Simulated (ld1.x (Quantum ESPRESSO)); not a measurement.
**A TM potential for Fe, from input to tests**

Aim: build the potential from the settings below, then test how well it stands in for the atom: other configurations, scattering, ghost states and the plane-wave cutoff that it needs.

Program: ld1.x (Quantum ESPRESSO) 7.5. Reference atom: PBEsol, scalar-relativistic, spherical and spin-unpolarised. All values are calculated.

### 1 The atom and the settings

The settings as typed:

```json
{
  "element": "iron (Fe, Z = 26)",
  "type": "norm-conserving Troullier–Martins (Kleinman–Bylander form)",
  "frozen core": "[Ne]",
  "valence charge": "16",
  "reference configuration": "3s2 3p6 3d6 4s2 4p0",
  "partial waves": "3s (bound): rc 1.20 bohr; 3p (bound): rc 1.35 bohr; 3d (bound): rc 1.60 bohr",
  "occupied shells without a wave": "4s",
  "local potential": "the d channel",
  "core correction": "not asked for"
}
```

The nodes and maxima of the atom's own shells, from an earlier all-electron run, set the scale for the radii.

All-electron outer shells of the reference configuration (PBEsol, scalar-relativistic, ld1.x):

```json
{"shell": "2s", "level (eV)": "-818.84", "outermost node (bohr)": "0.08", "outermost maximum (bohr)": "0.22"}
{"shell": "2p", "level (eV)": "-697.99", "outermost node (bohr)": "–", "outermost maximum (bohr)": "0.18"}
{"shell": "3s", "level (eV)": "-93.77", "outermost node (bohr)": "0.33", "outermost maximum (bohr)": "0.70"}
{"shell": "3p", "level (eV)": "-59.92", "outermost node (bohr)": "0.30", "outermost maximum (bohr)": "0.72"}
{"shell": "3d", "level (eV)": "-7.53", "outermost node (bohr)": "–", "outermost maximum (bohr)": "0.71"}
{"shell": "4s", "level (eV)": "-5.31", "outermost node (bohr)": "1.00", "outermost maximum (bohr)": "2.41"}
{"shell": "4p", "level (eV)": "-1.30", "outermost node (bohr)": "1.10", "outermost maximum (bohr)": "3.29"}
```

### 2 The generation run

Contents of Fe.in:

```
 &input
   title='Fe', zed=26., rel=1, dft='PBESOL', iswitch=3,
   config='[Ar] 3d6 4s2 4p0',
   nld=3, rlderiv=1.75, eminld=-9.0, emaxld=5.0, deld=0.04
 /
 &inputp
   pseudotype=2, tm=.true., lloc=2,
   nlcc=.false.,
   file_pseudopw='Fe.UPF', file_wfcaegen='ae.wfc', file_wfcncgen='nc.wfc', file_beta='beta', file_chi='chi'
 /
3
3S  1  0   2.00   0.00  1.20  1.20  0.0
3P  2  1   6.00   0.00  1.35  1.35  0.0
3D  3  2   6.00   0.00  1.60  1.60  0.0
 &test
   configts(1)='3s2 3p6 3d6 4s2 4p0'
 /
```

Launch:

```
ld1.x < Fe.in > Fe.out
```

Output in Fe.out (without the banner and most projector matrices):

```text
     Program LD1 v.7.5
     --------------------------- All-electron run ----------------------------

     Fe
     scalar relativistic calculation

     atomic number is 26.00
     dft =PBESOL   lsd =0 sic =0 latt =0  beta=0.20 tr2=1.0E-14
     Exchange-correlation= PBESOL
                           (   1   4  10   8   0   0   0)
     mesh =1191 r(mesh) = 101.18024 a.u. xmin = -7.00 dx = 0.01250
     1 Ry =  13.60569312 eV, c = 137.03599908

     n l     nl                  e(Ry)          e(Ha)          e(eV)
     1 0     1S 1( 2.00)      -513.8799      -256.9400     -6991.6928
     2 0     2S 1( 2.00)       -60.1837       -30.0918      -818.8409
     2 1     2P 1( 6.00)       -51.3016       -25.6508      -697.9943
     3 0     3S 1( 2.00)        -6.8917        -3.4458       -93.7661
     3 1     3P 1( 6.00)        -4.4043        -2.2022       -59.9241
     3 2     3D 1( 6.00)        -0.5534        -0.2767        -7.5291
     4 0     4S 1( 2.00)        -0.3903        -0.1952        -5.3104
     4 1     4P 1( 0.00)        -0.0955        -0.0477        -1.2992

     final scf error:  3.1E-15 reached in  33 iterations

     Etot =   -2542.526533 Ry,   -1271.263267 Ha,  -34592.835771 eV

     Ekin =    2572.635545 Ry,    1286.317773 Ha,   35002.489744 eV
     Encl =   -6082.404145 Ry,   -3041.202072 Ha,  -82755.324243 eV
     Eh   =    1075.906622 Ry,     537.953311 Ha,   14638.455326 eV
     Exc  =    -108.664556 Ry,     -54.332278 Ha,   -1478.456598 eV

     normalization and overlap integrals

     s(1S/1S) =  1.000000  <r> =   0.0585  <r2> =    0.0046  r(max) =   0.0385
     s(2S/2S) =  1.000000  <r> =   0.2672  <r2> =    0.0843  r(max) =   0.2213
     s(2P/2P) =  1.000000  <r> =   0.2357  <r2> =    0.0683  r(max) =   0.1790
     s(3S/3S) =  1.000000  <r> =   0.8113  <r2> =    0.7603  r(max) =   0.6990
     s(3P/3P) =  1.000000  <r> =   0.8582  <r2> =    0.8698  r(max) =   0.7167
     s(3D/3D) =  1.000000  <r> =   1.1413  <r2> =    1.7660  r(max) =   0.7078
     s(4S/4S) =  1.000000  <r> =   2.9755  <r2> =   10.3099  r(max) =   2.4095
     s(4P/4P) =  1.000000  <r> =   4.4149  <r2> =   23.5862  r(max) =   3.2933

     ------------------------ End of All-electron run ------------------------

     --------------------- Generating NC pseudopotential ---------------------

      Generating local pot.: lloc=2, matching radius rcloc =   1.6000

      Wfc   3S  rcut= 1.212  Using Troullier-Martins method

      Wfc   3P  rcut= 1.339  Using Troullier-Martins method

     ------------------- End of pseudopotential generation -------------------

     [... the all-electron block is printed once more ...]


     Computing logarithmic derivative in   1.75185
     Computing logarithmic derivative in   1.75185
     Computing the partial wave expansion
     R is outside the sphere for l=    0 j= 0.00
     R is outside the sphere for l=    1 j= 0.00
       no projector for channel:   2

     ---------------------- Testing the pseudopotential ----------------------

     Fe
     scalar relativistic calculation

     atomic number is 26.00   valence charge is 16.00
     dft =PBESOL   lsd =0 sic =0 latt =0  beta=0.20 tr2=1.0E-14
     mesh =1191 r(mesh) = 101.18024 xmin = -7.00 dx = 0.01250

     n l     nl             e AE (Ry)        e PS (Ry)    De AE-PS (Ry)
     1 0     3S   1( 2.00)       -6.89168       -6.89169        0.00000
     2 1     3P   1( 6.00)       -4.40434       -4.40435        0.00001
     3 2     3D   1( 6.00)       -0.55338       -0.55338        0.00000
     2 0     4S   1( 2.00)       -0.39031       -0.40555        0.01524  !
     3 1     4P   1( 0.00)       -0.09549       -0.08586       -0.00963  !

     eps = 9.8E-15  iter = 70

     Etot =   -2542.526533 Ry,   -1271.263267 Ha,  -34592.835771 eV
     Etotps =  -245.288181 Ry,    -122.644091 Ha,   -3337.315720 eV

     Ekin =     119.221629 Ry,      59.610814 Ha,    1622.092896 eV
     Encl =    -591.843847 Ry,    -295.921924 Ha,   -8052.445765 eV
     Ehrt =     208.730278 Ry,     104.365139 Ha,    2839.920103 eV
     Ecxc =     -25.142271 Ry,     -12.571135 Ha,    -342.078022 eV
     Epseu=      43.746031 Ry,      21.873015 Ha,     595.195069 eV

     ---------------------- End of pseudopotential test ----------------------
```

It took 4.3 s on 1 thread of Intel Xeon Platinum 8375C at 2.90GHz, shared host. (Generation and the later configuration tests together.)

All-electron and pseudo partial waves u(r) = r·R(r), from the program's wave files:

| r (bohr) | 3d AE | 3d PS | 3s AE | 3s PS |
| --- | --- | --- | --- | --- |
| 0.080 | 0.0413 | 0.0054 | -0.0418 | 0.1705 |
| 0.160 | 0.1871 | 0.0411 | -0.6319 | 0.3390 |
| 0.240 | 0.3783 | 0.1277 | -0.5168 | 0.5036 |
| 0.320 | 0.5602 | 0.2690 | -0.0498 | 0.6617 |
| 0.400 | 0.7071 | 0.4503 | 0.4524 | 0.8096 |
| 0.480 | 0.8128 | 0.6434 | 0.8464 | 0.9416 |
| 0.560 | 0.8794 | 0.8162 | 1.0963 | 1.0495 |
| 0.640 | 0.9129 | 0.9434 | 1.2166 | 1.1237 |
| 0.720 | 0.9210 | 1.0131 | 1.2381 | 1.1555 |
| 0.800 | 0.9106 | 1.0280 | 1.1930 | 1.1409 |
| 0.880 | 0.8875 | 1.0007 | 1.1076 | 1.0833 |
| 0.960 | 0.8561 | 0.9475 | 1.0015 | 0.9936 |
| 1.040 | 0.8195 | 0.8833 | 0.8880 | 0.8865 |
| 1.120 | 0.7802 | 0.8186 | 0.7757 | 0.7756 |
| 1.200 | 0.7398 | 0.7592 | 0.6699 | 0.6699 |
| 1.280 | 0.6993 | 0.7071 | 0.5733 | 0.5733 |
| 1.360 | 0.6596 | 0.6618 | 0.4870 | 0.4870 |
| 1.440 | 0.6211 | 0.6215 | 0.4113 | 0.4113 |
| 1.520 | 0.5842 | 0.5843 | 0.3456 | 0.3456 |
| 1.600 | 0.5491 | 0.5491 | 0.2893 | 0.2893 |
| 1.680 | 0.5158 | 0.5158 | 0.2413 | 0.2413 |
| 1.760 | 0.4844 | 0.4844 | 0.2008 | 0.2008 |
| 1.840 | 0.4548 | 0.4548 | 0.1666 | 0.1666 |
| 1.920 | 0.4270 | 0.4270 | 0.1380 | 0.1380 |
| 2.000 | 0.4009 | 0.4009 | 0.1141 | 0.1141 |
| 2.080 | 0.3765 | 0.3765 | 0.0942 | 0.0942 |

(Part 1 of 2 ends here.)
